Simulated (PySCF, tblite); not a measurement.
# C4H11B2ClGe: geometry, infrared bands and NMR shifts

Wanted: the infrared bands and NMR shifts of C4H11B2ClGe (`BC(B)C[C](=C)[GeH2][Cl]`), by calculation.

Programs: tblite 0.8.0 and PySCF 2.14.0, with density-fitted response routines of our own. Each step states its level of theory. These are calculated values for one molecule in the gas phase, unless marked as measured. Atoms count from 0, in the outputs and in this text.

## 1. The starting structure

19 atoms, charge 0, multiplicity 1; geometry from: force field or distance geometry start.

Bonds of the start (Å): B0–C1 1.59, C1–B2 1.57, C1–C3 1.50, C3–C4 1.50, C4–C5 1.34, C4–Ge6 1.94, Ge6–Cl7 2.18, B0–H8 1.18, B0–H9 1.19, C1–H10 1.11, B2–H11 1.19, B2–H12 1.21, C3–H13 1.11, C3–H14 1.10, C5–H15 1.11, C5–H16 1.10, Ge6–H17 1.55, Ge6–H18 1.53.

## 2. Geometry optimisation with GFN2-xTB

Job settings and geometry (Å):

```
{"job": {"kind": "relax", "xc": "GFN2-xTB", "basis": "xTB"}, "charge": 0, "multiplicity": 1}
B     -1.562000    -0.989900     0.844500
C     -0.996200    -0.578500    -0.580900
B     -2.234700    -0.340200    -1.510700
C     -0.201500     0.693300    -0.561800
C      0.980600     0.644200     0.353500
C      1.122800     1.496100     1.376700
Ge     2.342600    -0.691400    -0.017800
Cl     4.061800     0.371100    -0.845800
H     -0.910100    -1.019300     1.826300
H     -2.741700    -0.912300     1.015600
H     -0.443600    -1.426900    -1.039600
H     -2.547700     0.790300    -1.690500
H     -3.182600    -1.065000    -1.323000
H      0.144200     0.889700    -1.594600
H     -0.873200     1.500600    -0.224900
H      2.014100     1.442200     2.040200
H      0.358200     2.258800     1.585900
H      2.838100    -1.300500     1.321800
H      1.821100    -1.753100    -0.982300
```

The run is started by

```console
$ OMP_NUM_THREADS=1 python probes_run.py task.json out
```

This one command runs all jobs of the session in turn.

Log:

```text
step      E/eV     max force
  0    -627.71779    2.494
  1    -627.93285    1.697
  2    -628.08783    1.125
  3    -628.16039    0.971
  4    -628.22956    0.614
  5    -628.25682    0.360
  6    -628.27720    0.351
  7    -628.30389    0.523
  8    -628.33983    0.608
  9    -628.37514    0.503
 10    -628.40028    0.314
 11    -628.41669    0.280
 12    -628.42817    0.276
 13    -628.43716    0.288
 14    -628.44436    0.234
 15    -628.45001    0.197
 16    -628.45515    0.194
 17    -628.46018    0.169
 18    -628.46459    0.167
 19    -628.46795    0.133
 20    -628.47032    0.120
 21    -628.47217    0.095
 22    -628.47403    0.117
 23    -628.47604    0.107
 24    -628.47795    0.118
 25    -628.47977    0.126
 26    -628.48179    0.118
 27    -628.48427    0.128
 28    -628.48714    0.122
 29    -628.49003    0.150
 30    -628.49294    0.157
 31    -628.49644    0.148
 32    -628.50140    0.198
 33    -628.50782    0.217
 34    -628.51374    0.167
 35    -628.51783    0.134
 36    -628.52099    0.134
 37    -628.52358    0.261
 38    -628.52870    0.341
 39    -628.53482    0.262
 40    -628.54389    0.174
 41    -628.54793    0.158
 42    -628.55585    0.285
 43    -628.56564    0.455
 44    -628.57419    0.391
 45    -628.58285    0.160
 46    -628.58624    0.145
 47    -628.59291    0.189
 48    -628.59780    0.205
 49    -628.60389    0.207
 50    -628.60777    0.280
 51    -628.61167    0.168
 52    -628.61506    0.168
 53    -628.61930    0.136
 54    -628.62207    0.124
 55    -628.62395    0.113
 56    -628.62605    0.132
 57    -628.62879    0.133
 58    -628.63156    0.188
 59    -628.63481    0.151
 60    -628.63683    0.098
 61    -628.63836    0.084
 62    -628.64009    0.102
 63    -628.64207    0.085
 64    -628.64368    0.166
 65    -628.64484    0.115
 66    -628.64596    0.077
 67    -628.64689    0.053
 68    -628.64741    0.049
 69    -628.64806    0.058
 70    -628.64853    0.049
 71    -628.64898    0.049
 72    -628.64937    0.050
 73    -628.64974    0.046
 74    -628.65006    0.044
 75    -628.65031    0.030
 76    -628.65051    0.032
 77    -628.65070    0.036
 78    -628.65090    0.046
 79    -628.65112    0.037
 80    -628.65131    0.036
 81    -628.65149    0.032
 82    -628.65167    0.041
 83    -628.65184    0.041
 84    -628.65198    0.026
 85    -628.65208    0.026
 86    -628.65219    0.027
 87    -628.65233    0.041
 88    -628.65252    0.039
 89    -628.65270    0.026
 90    -628.65283    0.023
 91    -628.65294    0.031
 92    -628.65308    0.047
 93    -628.65329    0.052
 94    -628.65356    0.040
 95    -628.65385    0.033
 96    -628.65409    0.033
 97    -628.65432    0.041
 98    -628.65457    0.045
 99    -628.65486    0.041
100    -628.65516    0.036
101    -628.65549    0.036
102    -628.65589    0.046
103    -628.65635    0.045
104    -628.65677    0.044
105    -628.65707    0.032
106    -628.65727    0.029
107    -628.65748    0.032
108    -628.65778    0.040
109    -628.65821    0.055
110    -628.65872    0.065
111    -628.65921    0.071
112    -628.65966    0.054
113    -628.66007    0.055
114    -628.66057    0.052
115    -628.66112    0.049
116    -628.66180    0.051
117    -628.66235    0.066
118    -628.66316    0.065
119    -628.66397    0.061
120    -628.66460    0.066
121    -628.66515    0.040
122    -628.66551    0.040
123    -628.66580    0.037
124    -628.66610    0.039
125    -628.66661    0.045
126    -628.66725    0.053
127    -628.66800    0.042
128    -628.66856    0.043
129    -628.66891    0.042
130    -628.66922    0.040
131    -628.66944    0.050
132    -628.66975    0.040
133    -628.67003    0.033
134    -628.67053    0.034
135    -628.67085    0.037
136    -628.67115    0.027
137    -628.67127    0.026
138    -628.67136    0.025
139    -628.67151    0.033
140    -628.67178    0.050
141    -628.67217    0.057
142    -628.67256    0.043
143    -628.67281    0.029
144    -628.67296    0.023
145    -628.67309    0.028
146    -628.67327    0.035
147    -628.67350    0.036
148    -628.67378    0.045
149    -628.67405    0.041
150    -628.67427    0.027
151    -628.67443    0.027
152    -628.67455    0.023
153    -628.67465    0.024
154    -628.67476    0.026
155    -628.67488    0.021
156    -628.67500    0.025
157    -628.67508    0.020
158    -628.67515    0.017
159    -628.67521    0.016
160    -628.67527    0.016
161    -628.67535    0.021
162    -628.67544    0.019
163    -628.67556    0.021
164    -628.67568    0.023
165    -628.67583    0.031
166    -628.67603    0.043
167    -628.67631    0.048
168    -628.67664    0.040
169    -628.67691    0.043
170    -628.67722    0.049
171    -628.67754    0.045
172    -628.67817    0.043
173    -628.67844    0.046
174    -628.67913    0.060
175    -628.67987    0.069
176    -628.68011    0.135
177    -628.68172    0.069
178    -628.68263    0.057
179    -628.68348    0.140
180    -628.68489    0.098
181    -628.68564    0.087
182    -628.68710    0.111
183    -628.68835    0.061
184    -628.68892    0.070
185    -628.69119    0.138
186    -628.69262    0.099
187    -628.69489    0.087
188    -628.69754    0.095
189    -628.69895    0.094
190    -628.69982    0.084
191    -628.70048    0.057
192    -628.70104    0.059
193    -628.70143    0.042
194    -628.70172    0.049
195    -628.70193    0.029
196    -628.70207    0.021
197    -628.70215    0.023
198    -628.70220    0.020
199    -628.70224    0.013
200    -628.70227    0.013
201    -628.70229    0.010
202    -628.70231    0.010
203    -628.70234    0.011
204    -628.70236    0.012
205    -628.70239    0.010
```

Relaxation path: (not every step is listed)

```tsv
step	energy from step 0 (eV)	largest force (eV/Å)
0	0.0000	2.4939
1	-0.2151	1.6968
2	-0.3700	1.1253
3	-0.4426	0.9706
4	-0.5118	0.6143
5	-0.5390	0.3600
6	-0.5594	0.3514
7	-0.5861	0.5234
8	-0.6220	0.6078
27	-0.7665	0.1282
46	-0.8684	0.1454
65	-0.9271	0.1150
84	-0.9342	0.0259
103	-0.9386	0.0453
122	-0.9477	0.0399
141	-0.9544	0.0570
160	-0.9575	0.0161
179	-0.9657	0.1397
198	-0.9844	0.0203
200	-0.9845	0.0134
201	-0.9845	0.0103
202	-0.9845	0.0103
203	-0.9846	0.0110
204	-0.9846	0.0117
205	-0.9846	0.0096
```

Distances of close pairs at the start and the end, largest changes first:

```tsv
bond	before (Å)	after (Å)	change (Å)
Ge6–Cl7	2.184	2.112	-0.073
B2–H12	1.208	1.168	-0.040
C1–C3	1.500	1.537	+0.037
Ge6–H17	1.553	1.518	-0.035
C5–H15	1.112	1.079	-0.033
C4–Ge6	1.943	1.974	+0.031
B0–H9	1.195	1.169	-0.026
C5–H16	1.100	1.080	-0.020
```

The final coordinates are the input of the step that follows.

## 3. Vibrational analysis with GFN2-xTB

Job settings and geometry (Å):

```
{"job": {"kind": "ir", "xc": "GFN2-xTB", "basis": "xTB"}, "charge": 0, "multiplicity": 1}
B     -1.630453    -0.911587     0.738756
C     -1.000598    -0.344029    -0.582034
B     -2.216738    -0.201589    -1.563325
C     -0.160695     0.929586    -0.394547
C      0.992656     0.685298     0.528459
C      1.217671     1.412414     1.612364
Ge     2.227749    -0.785221     0.069990
Cl     2.736882    -0.671022    -1.976085
H     -1.781292    -0.211738     1.663016
H     -1.973833    -2.027496     0.794161
H     -0.361799    -1.134587    -0.999978
H     -2.640264     0.856329    -1.824994
H     -2.713010    -1.156426    -2.017884
H      0.240270     1.240912    -1.365558
H     -0.781932     1.740707    -0.010915
H      2.061147     1.221371     2.257883
H      0.569482     2.226332     1.901530
H      3.515910    -0.673260     0.865458
H      1.689044    -2.186744     0.296242
```

Log:

```text
mode    cm-1     km/mol
  1      34.2      0.63
  2      36.9      0.46
  3      74.8      0.07
  4      99.4      1.98
  5     118.6      1.05
  6     187.4      0.89
  7     224.0      0.96
  8     238.9      2.64
  9     259.0      0.33
 10     303.0      6.20
 11     335.3      2.00
 12     369.2     46.09
 13     393.9      8.63
 14     403.8     20.69
 15     510.2     48.33
 16     537.9      7.43
 17     611.7      7.07
 18     663.0    250.04
 19     699.3    132.56
 20     754.5      2.51
 21     795.5      8.91
 22     806.1     41.30
 23     822.2     84.96
 24     832.7    226.32
 25     870.5     93.09
 26     900.9     19.87
 27     957.7     10.63
 28     960.4     67.42
 29     981.2    169.33
 30    1027.3     22.25
 31    1099.0      8.79
 32    1129.6      5.52
 33    1187.5     80.26
 34    1191.5     79.63
 35    1203.2     29.45
 36    1271.1      7.47
 37    1313.2      1.56
 38    1409.4      0.45
 39    1468.9      5.28
 40    1675.3      0.94
 41    1828.3    228.91
 42    1891.5    485.58
 43    2639.6    119.60
 44    2644.6     74.03
 45    2674.3     25.82
 46    2681.2    207.67
 47    2868.2     41.27
 48    2922.1     42.81
 49    2980.9     48.67
 50    3061.8     27.27
 51    3085.5     47.15
```

Which atoms move in the most intense modes:

```tsv
cm⁻¹	km/mol	atoms
663	250.0	H17 36 %, H18 27 %, H15 14 %, H16 11 %
699	132.6	H15 32 %, H16 25 %, H18 19 %, H17 12 %
833	226.3	H18 41 %, H17 40 %
981	169.3	H10 56 %, C1 11 %
1828	228.9	H18 57 %, H17 42 %
1892	485.6	H17 56 %, H18 42 %
2640	119.6	H8 31 %, H9 28 %, H11 22 %, H12 14 %
2681	207.7	H12 47 %, H11 24 %, H9 10 %
```

## 4. Nuclear shieldings: PBE0/pcSseg-1

Settings changed since step 3:

```diff
@@ -1,2 +1,2 @@
-{"job": {"kind": "ir", "xc": "GFN2-xTB", "basis": "xTB"}, "charge": 0, "multiplicity": 1}
+{"job": {"kind": "nmr", "xc": "PBE0", "basis": "pcSseg-1"}, "charge": 0, "multiplicity": 1}
 B     -1.630453    -0.911587     0.738756
```

With the program's defaults for keys left out, this is: GIAO PBE0/pcSseg-1 NMR shielding, non-relativistic, gas phase.

Log:

```text
coarse grid: 72008 points
cycle   1  E = -2744.8666885643  dE = -2.751e-02  |g| = 9.559e-01  |ddm| = 3.963e+00
cycle   2  E = -2744.8287892732  dE =  3.790e-02  |g| = 1.029e+00  |ddm| = 1.236e+00
cycle   3  E = -2744.9592064919  dE = -1.304e-01  |g| = 8.571e-02  |ddm| = 7.799e-01
cycle   4  E = -2744.9605047153  dE = -1.298e-03  |g| = 1.797e-02  |ddm| = 1.066e-01
cycle   5  E = -2744.9605928243  dE = -8.811e-05  |g| = 6.210e-03  |ddm| = 2.776e-02
cycle   6  E = -2744.9606006527  dE = -7.828e-06  |g| = 2.940e-03  |ddm| = 7.659e-03
final grid: 151128 points
cycle   7  E = -2744.9605980422  dE =  4.606e-06  |g| = 5.181e-03  |ddm| = 7.216e-03
cycle   8  E = -2744.9605812653  dE =  1.678e-05  |g| = 9.582e-03  |ddm| = 1.252e-02
cycle   9  E = -2744.9606049318  dE = -2.367e-05  |g| = 2.657e-04  |ddm| = 8.219e-03
cycle  10  E = -2744.9606049512  dE = -1.947e-08  |g| = 5.483e-05  |ddm| = 3.222e-04
cycle  11  E = -2744.9606049517  dE = -4.297e-10  |g| = 4.536e-06  |ddm| = 3.949e-05
converged SCF energy = -2744.9606049517

GIAO shielding tensors (ppm)
atom      isotropic    diamagn.    paramagn.     s11        s22        s33       span
  0 B        8.711     193.898    -185.187    -72.463    -30.164    128.759    201.222
  1 C      106.283     257.590    -151.308     16.614    122.397    179.838    163.224
  2 B       10.694     191.193    -180.499    -66.071    -29.218    127.372    193.443
  3 C      141.425     247.230    -105.804    120.452    141.671    162.153     41.701
  4 C       24.154     265.708    -241.554    -85.894     14.057    144.300    230.194
  5 C       56.093     251.484    -195.391    -52.314     72.721    147.872    200.186
  6 Ge    1379.780    2754.958   -1375.178   1258.406   1352.058   1528.876    270.470
  7 Cl    1041.950    1148.670    -106.719   1008.083   1026.660   1091.107     83.024
  8 H       23.757      31.139      -7.382     14.378     26.710     30.183     15.805
  9 H       23.316      30.497      -7.181     15.079     26.244     28.625     13.546
 10 H       27.250      33.441      -6.191     21.601     26.957     33.193     11.592
 11 H       23.806      29.516      -5.710     15.047     27.229     29.142     14.095
 12 H       23.409      29.048      -5.639     15.461     26.710     28.055     12.594
 13 H       28.295      32.015      -3.720     24.947     28.658     31.281      6.334
 14 H       28.197      33.817      -5.620     24.443     27.103     33.046      8.603
 15 H       26.109      30.398      -4.288     22.781     23.913     31.634      8.853
 16 H       25.349      31.336      -5.986     22.138     24.423     29.487      7.350
 17 H       26.569      28.109      -1.540     19.556     22.100     38.052     18.496
 18 H       26.162      28.796      -2.634     20.417     21.033     37.036     16.619
```

Wall time 32 s (1 thread of AMD EPYC 9R45, shared host); peak memory 0.95 GiB.

Shifts follow as δ = σ(reference) − σ, with reference shieldings (ppm) from runs at the same level and on the same kind of geometry: 1H TMS 31.72, 13C TMS 186.9, 11B BF3·OEt2 100.1, 73Ge GeMe4 1331, 35Cl HCl 950. The references are single molecules in the gas phase. Atoms listed in one row are averaged.

```tsv
atoms	environment	σ (ppm)	δ (ppm)
C4	fully substituted alkene carbon	24.2	162.8
C5	terminal =CH2 carbon	56.1	130.8
C1	sp3 CH bonded to 2 B	106.3	80.6
C3	allylic sp3 CH2	141.4	45.5
H8, H9, H11, H12	hydrogen on a boron bonded to C	23.57	8.15
H16	hydrogen on a terminal =CH2 carbon	25.35	6.37
H15	hydrogen on a terminal =CH2 carbon	26.11	5.61
H17, H18	hydrogen on a germanium bonded to C, Cl	26.37	5.35
H10	hydrogen on an sp3 CH bonded to 2 B	27.25	4.47
H13, H14	hydrogen on an allylic sp3 CH2	28.25	3.47
B0, B2	boron bonded to C, 2 H	9.7	90.4
Ge6	germanium bonded to C, Cl, 2 H	1380	-49
Cl7	chlorine bonded to Ge	1042	-92
```

Charges from the same density, by scheme (e):

```tsv
atoms	Mulliken	IAO	Hirshfeld	ESP fit
B0, B2	0.18	0.07	0.16	0.32
C1	-0.67	-0.37	-0.15	0.08
C3	-0.03	-0.24	-0.07	-0.29
C4	-0.63	-0.21	-0.07	0.15
C5	-0.04	-0.30	-0.09	-0.49
Ge6	0.57	0.66	0.35	0.16
Cl7	-0.33	-0.32	-0.16	-0.19
```

Mayer bond orders: B0–C1 0.97, C1–B2 0.99, C1–C3 0.99, C3–C4 1.03, C4–C5 1.98, C4–Ge6 0.83, Ge6–Cl7 0.95.

## 5. Summary of results

| quantity | value |
| --- | --- |
| strongest single infrared mode (GFN2-xTB) | 1892 cm⁻¹, 486 km/mol |
| zero-point energy (GFN2-xTB) | 83.0 kcal/mol |
| 13C shifts against TMS (PBE0/pcSseg-1) | 162.8, 130.8, 80.6, 45.5 ppm |
| 1H shifts against TMS (PBE0/pcSseg-1, means over atoms taken as alike) | 8.15, 6.37, 5.61, 5.35, 4.47, 3.47 ppm |
| 11B shifts against BF3·OEt2 (PBE0/pcSseg-1, means over atoms taken as alike) | 90.4 ppm |
| 73Ge shifts against GeMe4 (PBE0/pcSseg-1) | -49 ppm |
| 35Cl shifts against HCl (PBE0/pcSseg-1) | -92 ppm |

In words: Relaxing lowered the energy by 0.985 eV in 205 steps; the close pair that moved most is Ge6–Cl7, from 2.184 to 2.112 Å. No mode is imaginary among the 51: a minimum at this level. The strongest single mode, at 1892 cm⁻¹, moves mainly H17 and H18. Unscaled tight-binding wavenumbers are off by several per cent, some by more. Its intensities can rank the bands wrongly. C4 (fully substituted alkene carbon) lies farthest downfield among carbon, at 162.8 ppm; as expected for a trigonal carbon in a double bond. At PBE0/pcSseg-1: Shielding is most anisotropic at Ge6 (span 270 ppm, paramagnetic term -1375 ppm). Spin-orbit coupling is left out, which matters for shieldings and couplings at and beside the heavy atoms.
